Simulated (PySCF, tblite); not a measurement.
# C₆H₁₁FGeO₂: geometry, infrared bands and NMR shifts

What infrared bands and NMR shifts should C₆H₁₁FGeO₂ (`C[C@@H](F)[C@]([GeH3])(C=O)CC=O`) show?

Computed with tblite 0.8.0 and PySCF 2.14.0, with density-fitted response routines of our own, on a single molecule in the gas phase. Atoms count from 0, in the outputs and in this text.

### Step 1. Starting geometry

21 atoms, charge 0, multiplicity 1; geometry from: force field or distance geometry start.

Bonds of the start (Å): C0–C1 1.51, C1–F2 1.39, C1–C3 1.50, C3–Ge4 1.95, C3–C5 1.50, C5–O6 1.22, C3–C7 1.50, C7–C8 1.48, C8–O9 1.24, C0–H10 1.12, C0–H11 1.12, C0–H12 1.10, C1–H13 1.12, Ge4–H14 1.54, Ge4–H15 1.57, Ge4–H16 1.53, C5–H17 1.09, C7–H18 1.10, C7–H19 1.12, C8–H20 1.09.

### Step 2. Geometry optimisation with GFN2-xTB

The job: settings as JSON, then the geometry in Å.

```
{"job": {"kind": "relax", "xc": "GFN2-xTB", "basis": "xTB"}, "charge": 0, "multiplicity": 1}
C     -2.144600    -0.651400     0.139400
C     -0.694800    -1.085900     0.174900
F     -0.574200    -2.077700    -0.795200
C      0.167100     0.088600    -0.170600
Ge    -0.028400     1.593000     1.049100
C     -0.315400     0.581000    -1.505400
O     -0.726500     1.719500    -1.616600
C      1.629600    -0.197900    -0.328500
C      2.293800    -0.763000     0.863600
O      1.669300    -0.969400     1.916600
H     -2.724800    -1.442200     0.674100
H     -2.517600    -0.550700    -0.914800
H     -2.328600     0.291800     0.676500
H     -0.493800    -1.544600     1.173500
H      1.190700     1.752800     1.977800
H     -0.127700     2.910300     0.205500
H     -1.285400     1.543100     1.912800
H     -0.254500    -0.132100    -2.325000
H      1.771500    -0.847300    -1.205600
H      2.125700     0.779800    -0.542000
H      3.359800    -0.980500     0.794000
```

Command:

```bash
> OMP_NUM_THREADS=1 python probes_run.py task.json out
```

The driver reads the jobs from task.json and runs them one after another.

The log of the run:

```text
step      E/eV     max force
  0    -902.84894    3.369
  1    -903.00007    4.053
  2    -903.17257    0.652
  3    -903.22279    0.584
  4    -903.27114    0.465
  5    -903.29419    0.531
  6    -903.32352    0.594
  7    -903.34077    0.388
  8    -903.35453    0.233
  9    -903.36400    0.205
 10    -903.37079    0.178
 11    -903.38025    0.231
 12    -903.38993    0.244
 13    -903.39935    0.240
 14    -903.40673    0.206
 15    -903.41316    0.171
 16    -903.41939    0.219
 17    -903.42542    0.197
 18    -903.43081    0.139
 19    -903.43527    0.129
 20    -903.43908    0.137
 21    -903.44266    0.152
 22    -903.44615    0.129
 23    -903.44979    0.116
 24    -903.45382    0.144
 25    -903.45794    0.165
 26    -903.46146    0.147
 27    -903.46404    0.112
 28    -903.46597    0.107
 29    -903.46767    0.091
 30    -903.46935    0.106
 31    -903.47113    0.109
 32    -903.47324    0.109
 33    -903.47552    0.111
 34    -903.47737    0.102
 35    -903.47856    0.067
 36    -903.47940    0.076
 37    -903.48027    0.124
 38    -903.48133    0.081
 39    -903.48266    0.089
 40    -903.48433    0.088
 41    -903.48620    0.097
 42    -903.48957    0.156
 43    -903.49417    0.197
 44    -903.49935    0.211
 45    -903.50450    0.161
 46    -903.50965    0.219
 47    -903.51582    0.243
 48    -903.52231    0.226
 49    -903.52636    0.515
 50    -903.53339    0.234
 51    -903.53876    0.163
 52    -903.54434    0.161
 53    -903.55016    0.231
 54    -903.55633    0.184
 55    -903.56233    0.178
 56    -903.56728    0.150
 57    -903.57302    0.173
 58    -903.57822    0.158
 59    -903.58205    0.174
 60    -903.58575    0.165
 61    -903.58957    0.172
 62    -903.59270    0.143
 63    -903.59524    0.116
 64    -903.59767    0.137
 65    -903.60026    0.135
 66    -903.60254    0.115
 67    -903.60417    0.084
 68    -903.60541    0.093
 69    -903.60669    0.104
 70    -903.60804    0.124
 71    -903.60946    0.083
 72    -903.61105    0.087
 73    -903.61292    0.107
 74    -903.61491    0.119
 75    -903.61669    0.114
 76    -903.61804    0.073
 77    -903.61899    0.062
 78    -903.61975    0.079
 79    -903.62044    0.075
 80    -903.62108    0.067
 81    -903.62169    0.073
 82    -903.62224    0.062
 83    -903.62269    0.042
 84    -903.62305    0.043
 85    -903.62336    0.034
 86    -903.62363    0.035
 87    -903.62389    0.041
 88    -903.62419    0.044
 89    -903.62458    0.050
 90    -903.62508    0.054
 91    -903.62558    0.048
 92    -903.62599    0.052
 93    -903.62639    0.056
 94    -903.62690    0.054
 95    -903.62760    0.058
 96    -903.62845    0.073
 97    -903.62924    0.074
 98    -903.62987    0.058
 99    -903.63045    0.050
100    -903.63118    0.069
101    -903.63220    0.117
102    -903.63360    0.150
103    -903.63489    0.130
104    -903.63604    0.120
105    -903.63678    0.060
106    -903.63755    0.073
107    -903.63834    0.142
108    -903.63963    0.148
109    -903.64140    0.198
110    -903.64343    0.219
111    -903.64576    0.271
112    -903.64754    0.102
113    -903.64932    0.079
114    -903.65052    0.091
115    -903.65205    0.118
116    -903.65409    0.113
117    -903.65585    0.096
118    -903.65672    0.077
119    -903.65769    0.067
120    -903.65822    0.079
121    -903.65884    0.049
122    -903.65924    0.044
123    -903.65963    0.032
124    -903.65986    0.029
125    -903.66004    0.037
126    -903.66023    0.026
127    -903.66039    0.027
128    -903.66054    0.026
129    -903.66067    0.021
130    -903.66081    0.026
131    -903.66093    0.023
132    -903.66102    0.018
133    -903.66108    0.024
134    -903.66116    0.021
135    -903.66127    0.018
136    -903.66139    0.022
137    -903.66148    0.018
138    -903.66153    0.015
139    -903.66156    0.013
140    -903.66160    0.016
141    -903.66164    0.019
142    -903.66168    0.019
143    -903.66171    0.015
144    -903.66174    0.009
```

The steps of the relaxation: (not every step is listed)

| step | energy from step 0 (eV) | largest force (eV/Å) |
| --- | --- | --- |
| 0 | 0.0000 | 3.3691 |
| 1 | -0.1511 | 4.0528 |
| 2 | -0.3236 | 0.6522 |
| 3 | -0.3739 | 0.5837 |
| 4 | -0.4222 | 0.4651 |
| 5 | -0.4452 | 0.5308 |
| 6 | -0.4746 | 0.5938 |
| 7 | -0.4918 | 0.3877 |
| 8 | -0.5056 | 0.2330 |
| 21 | -0.5937 | 0.1523 |
| 34 | -0.6284 | 0.1020 |
| 47 | -0.6669 | 0.2435 |
| 60 | -0.7368 | 0.1654 |
| 73 | -0.7640 | 0.1065 |
| 86 | -0.7747 | 0.0352 |
| 99 | -0.7815 | 0.0505 |
| 112 | -0.7986 | 0.1024 |
| 125 | -0.8111 | 0.0374 |
| 138 | -0.8126 | 0.0147 |
| 139 | -0.8126 | 0.0134 |
| 140 | -0.8127 | 0.0158 |
| 141 | -0.8127 | 0.0192 |
| 142 | -0.8127 | 0.0193 |
| 143 | -0.8128 | 0.0151 |
| 144 | -0.8128 | 0.0088 |

Close pairs (by a distance rule), those that changed most:

```csv
bond,before (Å),after (Å),change (Å)
C3–Ge4,1.947,2.034,+0.087
Ge4–H15,1.567,1.500,-0.067
Ge4–H14,1.541,1.498,-0.043
C8–O9,1.242,1.200,-0.041
C1–C3,1.497,1.535,+0.037
C0–H11,1.123,1.086,-0.036
Ge4–H16,1.526,1.491,-0.034
C3–C7,1.499,1.529,+0.030
```

The next job starts from the end point, and lists it.

### Step 3. Harmonic vibrations with GFN2-xTB

The job: settings as JSON, then the geometry in Å.

```
{"job": {"kind": "ir", "xc": "GFN2-xTB", "basis": "xTB"}, "charge": 0, "multiplicity": 1}
C     -2.242809    -0.603024     0.133633
C     -0.780942    -0.996596     0.079054
F     -0.636118    -2.019503    -0.856991
C      0.204408     0.123503    -0.281293
Ge     0.002363     1.582247     1.121125
C     -0.157008     0.753446    -1.582330
O     -1.172939     1.362307    -1.785754
C      1.618918    -0.452606    -0.341312
C      2.207125    -0.677550     1.010076
O      1.743973    -0.240009     2.027520
H     -2.844183    -1.491613     0.312892
H     -2.554250    -0.152235    -0.804454
H     -2.406731     0.108628     0.940099
H     -0.469367    -1.443259     1.033868
H      1.301349     2.314017     1.261627
H     -1.006043     2.546371     0.569368
H     -0.487920     1.079906     2.437081
H      0.602060     0.644371    -2.382873
H      1.642185    -1.390823    -0.904765
H      2.291158     0.245390    -0.854930
H      3.135852    -1.276025     1.022591
```

The log of the run:

```text
mode    cm-1     km/mol
  1      66.3      4.61
  2      81.8      1.70
  3     104.3     20.13
  4     137.4      3.69
  5     146.2      5.45
  6     175.9      7.33
  7     184.3     19.79
  8     198.7      4.51
  9     230.1      6.65
 10     242.8      1.08
 11     280.4     14.28
 12     302.3      4.70
 13     344.0      5.03
 14     370.5      8.77
 15     471.5      8.67
 16     529.5     70.78
 17     546.9     42.48
 18     572.3      8.89
 19     620.9      8.62
 20     692.9     21.17
 21     754.3    214.97
 22     770.3    129.81
 23     829.7      0.90
 24     842.7    126.53
 25     884.5     59.74
 26     887.8     83.94
 27     931.3     26.04
 28     984.9      3.45
 29    1011.4     61.58
 30    1020.2      4.29
 31    1080.0     71.34
 32    1107.8     42.97
 33    1122.4     40.88
 34    1157.0     13.83
 35    1200.7     62.13
 36    1288.5     21.78
 37    1299.6     10.89
 38    1314.1      7.51
 39    1350.1     12.61
 40    1392.1     12.77
 41    1400.8     22.46
 42    1420.4     33.58
 43    1453.9      2.82
 44    1478.7      8.22
 45    1753.6    250.68
 46    1771.4    222.83
 47    1973.2     92.08
 48    2051.1    419.76
 49    2086.9    388.98
 50    2740.9    135.70
 51    2796.2    114.36
 52    2884.9     39.84
 53    2917.4      8.86
 54    2953.5      9.82
 55    3022.9     20.09
 56    3039.4     18.84
 57    3059.4      3.25
```

The strongest bands and the atoms that carry them (share of the mass-weighted mode):

```
cm⁻¹  km/mol                                  atoms
 754   215.0  H14 17 %, H16 15 %, C5 13 %, H15 11 %
 770   129.8           H15 19 %, H14 17 %, H16 17 %
 843   126.5           H14 38 %, H16 37 %, H15 14 %
1754   250.7                       C5 60 %, O6 39 %
1771   222.8                       C8 59 %, O9 39 %
2051   419.8                     H15 58 %, H14 37 %
2087   389.0                     H16 76 %, H14 19 %
2741   135.7                               H17 94 %
```

### Step 4. Shielding tensors: PBE0/pcSseg-1

The job, as its differences from that of step 3:

```diff
@@ -1,2 +1,2 @@
-{"job": {"kind": "ir", "xc": "GFN2-xTB", "basis": "xTB"}, "charge": 0, "multiplicity": 1}
+{"job": {"kind": "nmr", "xc": "PBE0", "basis": "pcSseg-1"}, "charge": 0, "multiplicity": 1}
 C     -2.242809    -0.603024     0.133633
```

With the program's defaults for keys left out, this is: GIAO PBE0/pcSseg-1 NMR shielding, non-relativistic, gas phase.

The log of the run:

```text
coarse grid: 81352 points
cycle   1  E = -2561.1689780697  dE =  8.254e-01  |g| = 1.399e+00  |ddm| = 4.231e+00
cycle   2  E = -2560.3289131287  dE =  8.401e-01  |g| = 2.488e+00  |ddm| = 3.704e+00
cycle   3  E = -2561.4148300228  dE = -1.086e+00  |g| = 4.470e-01  |ddm| = 3.126e+00
cycle   4  E = -2561.4479897177  dE = -3.316e-02  |g| = 1.150e-01  |ddm| = 4.314e-01
cycle   5  E = -2561.4497554993  dE = -1.766e-03  |g| = 3.128e-02  |ddm| = 1.069e-01
cycle   6  E = -2561.4499028558  dE = -1.474e-04  |g| = 1.183e-02  |ddm| = 2.896e-02
cycle   7  E = -2561.4499236506  dE = -2.079e-05  |g| = 4.551e-03  |ddm| = 1.202e-02
cycle   8  E = -2561.4499273513  dE = -3.701e-06  |g| = 1.112e-03  |ddm| = 4.137e-03
final grid: 173400 points
cycle   9  E = -2561.4498287304  dE =  2.551e-07  |g| = 2.202e-03  |ddm| = 6.607e-03
cycle  10  E = -2561.4498258678  dE =  2.863e-06  |g| = 4.516e-03  |ddm| = 5.495e-03
cycle  11  E = -2561.4498295959  dE = -3.728e-06  |g| = 2.523e-04  |ddm| = 3.897e-03
cycle  12  E = -2561.4498296052  dE = -9.283e-09  |g| = 2.786e-05  |ddm| = 1.898e-04
cycle  13  E = -2561.4498296053  dE = -9.095e-11  |g| = 1.935e-05  |ddm| = 4.721e-05
converged SCF energy = -2561.4498296053

GIAO shielding tensors (ppm)
atom      isotropic    diamagn.    paramagn.     s11        s22        s33       span
  0 C      165.881     249.219     -83.338    148.897    167.436    181.310     32.414
  1 C       91.091     242.046    -150.955     53.557     76.943    142.774     89.217
  2 F      367.766     477.155    -109.389    331.242    381.751    390.306     59.064
  3 C      135.438     259.377    -123.939    108.001    146.989    151.324     43.323
  4 Ge    1482.838    2756.574   -1273.736   1332.865   1484.890   1630.759    297.894
  5 C      -26.225     248.027    -274.252   -117.541    -43.611     82.476    200.017
  6 O     -396.594     400.690    -797.284  -1086.317   -449.742    346.279   1432.596
  7 C      136.899     254.505    -117.607    109.904    131.946    168.846     58.941
  8 C      -23.755     247.865    -271.620   -117.665    -51.016     97.416    215.081
  9 O     -342.212     406.617    -748.829   -938.798   -446.642    358.805   1297.603
 10 H       30.186      28.582       1.605     25.718     27.549     37.291     11.573
 11 H       29.350      31.129      -1.778     24.610     29.408     34.033      9.424
 12 H       30.418      30.893      -0.476     24.819     31.408     35.026     10.207
 13 H       26.914      32.555      -5.641     25.169     27.386     28.188      3.019
 14 H       28.021      30.452      -2.430     21.216     24.082     38.766     17.550
 15 H       27.847      30.745      -2.898     20.426     24.036     39.080     18.655
 16 H       27.133      30.519      -3.386     21.701     21.935     37.763     16.061
 17 H       21.481      30.317      -8.836     18.843     19.430     26.170      7.327
 18 H       27.545      32.436      -4.891     22.254     28.429     31.952      9.697
 19 H       28.772      32.291      -3.519     24.829     27.799     33.688      8.859
 20 H       21.583      26.423      -4.839     19.492     19.858     25.401      5.909
```

Wall time 82 s (1 thread of Arm Neoverse V1, shared host); peak memory 1.1 GiB.

Shifts follow as δ = σ(reference) − σ, with reference shieldings (ppm) from runs at the same level and on the same kind of geometry: 1H TMS 31.72, 13C TMS 186.9, 19F CFCl3 170.9, 17O H2O 336.1, 73Ge GeMe4 1331. The references are single molecules in the gas phase, so shifts against H2O, NH3, PH3, H3PO4 or CFCl3 are not on the usual liquid scales and can be off by tens of ppm. Atoms listed in one row are averaged.

```
        atoms                                                 environment  σ (ppm)  δ (ppm)
           C5                                    aldehyde carbonyl carbon    -26.2    213.2
           C8                                    aldehyde carbonyl carbon    -23.8    210.7
           C1                                          sp3 CH bonded to F     91.1     95.8
           C3  fully substituted sp3 carbon bonded to Ge, α to a carbonyl    135.4     51.5
           C7                                     sp3 CH2 α to a carbonyl    136.9     50.0
           C0                                               methyl carbon    165.9     21.0
          H17                     hydrogen on an aldehyde carbonyl carbon    21.48    10.24
          H20                     hydrogen on an aldehyde carbonyl carbon    21.58    10.13
          H13                           hydrogen on an sp3 CH bonded to F    26.91     4.80
          H18                      hydrogen on an sp3 CH2 α to a carbonyl    27.55     4.17
H14, H15, H16                         hydrogen on a germanium bonded to C    27.67     4.05
          H19                      hydrogen on an sp3 CH2 α to a carbonyl    28.77     2.95
H10, H11, H12                                 hydrogen on a methyl carbon    29.98     1.73
           F2                                   fluorine on an sp3 carbon    367.8   -196.8
          Ge4                                  germanium bonded to C, 3 H     1483     -152
           O6                                             aldehyde oxygen   -396.6    732.7
           O9                                             aldehyde oxygen   -342.2    678.3
```

Charges from the same density, by scheme (e):

```
atoms  Mulliken    IAO  Hirshfeld  ESP fit
   C0     -0.23  -0.43      -0.13    -0.56
   C1      0.25   0.19       0.06     0.41
   F2     -0.35  -0.34      -0.12    -0.31
   C3     -0.89  -0.25      -0.07     0.11
  Ge4      0.31   0.48       0.29     0.18
   C5      0.42   0.26       0.12     0.36
   O6     -0.36  -0.39      -0.20    -0.46
   C7     -0.15  -0.32      -0.08    -0.44
   C8      0.28   0.27       0.15     0.49
   O9     -0.36  -0.37      -0.17    -0.45
```

Mayer bond orders: C0–C1 1.06, C1–F2 0.85, C1–C3 0.94, C3–Ge4 0.74, C3–C5 0.92, C5–O6 1.99, C3–C7 0.99, C7–C8 1.01, C8–O9 1.95.

### Step 5. Summary of results

```
                                                              quantity                                           value
                             strongest single infrared mode (GFN2-xTB)                           2051 cm⁻¹, 420 km/mol
                                          zero-point energy (GFN2-xTB)                                   94.8 kcal/mol
                                13C shifts against TMS (PBE0/pcSseg-1)        213.2, 210.7, 95.8, 51.5, 50.0, 21.0 ppm
1H shifts against TMS (PBE0/pcSseg-1, means over atoms taken as alike)  10.24, 10.13, 4.80, 4.17, 4.05, 2.95, 1.73 ppm
                              19F shifts against CFCl3 (PBE0/pcSseg-1)                                      -196.8 ppm
                             73Ge shifts against GeMe4 (PBE0/pcSseg-1)                                        -152 ppm
                                17O shifts against H2O (PBE0/pcSseg-1)                                732.7, 678.3 ppm
```

**Reading.** The optimisation took 144 steps and gained 0.813 eV; among the close pairs (by a distance rule), C3–Ge4 changed most, from 1.947 to 2.034 Å. All 57 modes are real, so the xTB geometry is a minimum. The strongest single mode, at 2051 cm⁻¹, moves mainly H15 and H14. GFN2-xTB is a fitted tight-binding method: band positions and strengths are rough. Its intensities can rank the bands wrongly. At PBE0/pcSseg-1: Shielding is most anisotropic at O6 (span 1433 ppm, paramagnetic term -797 ppm). Spin-orbit coupling is left out, which matters for shieldings and couplings at and beside the heavy atoms.
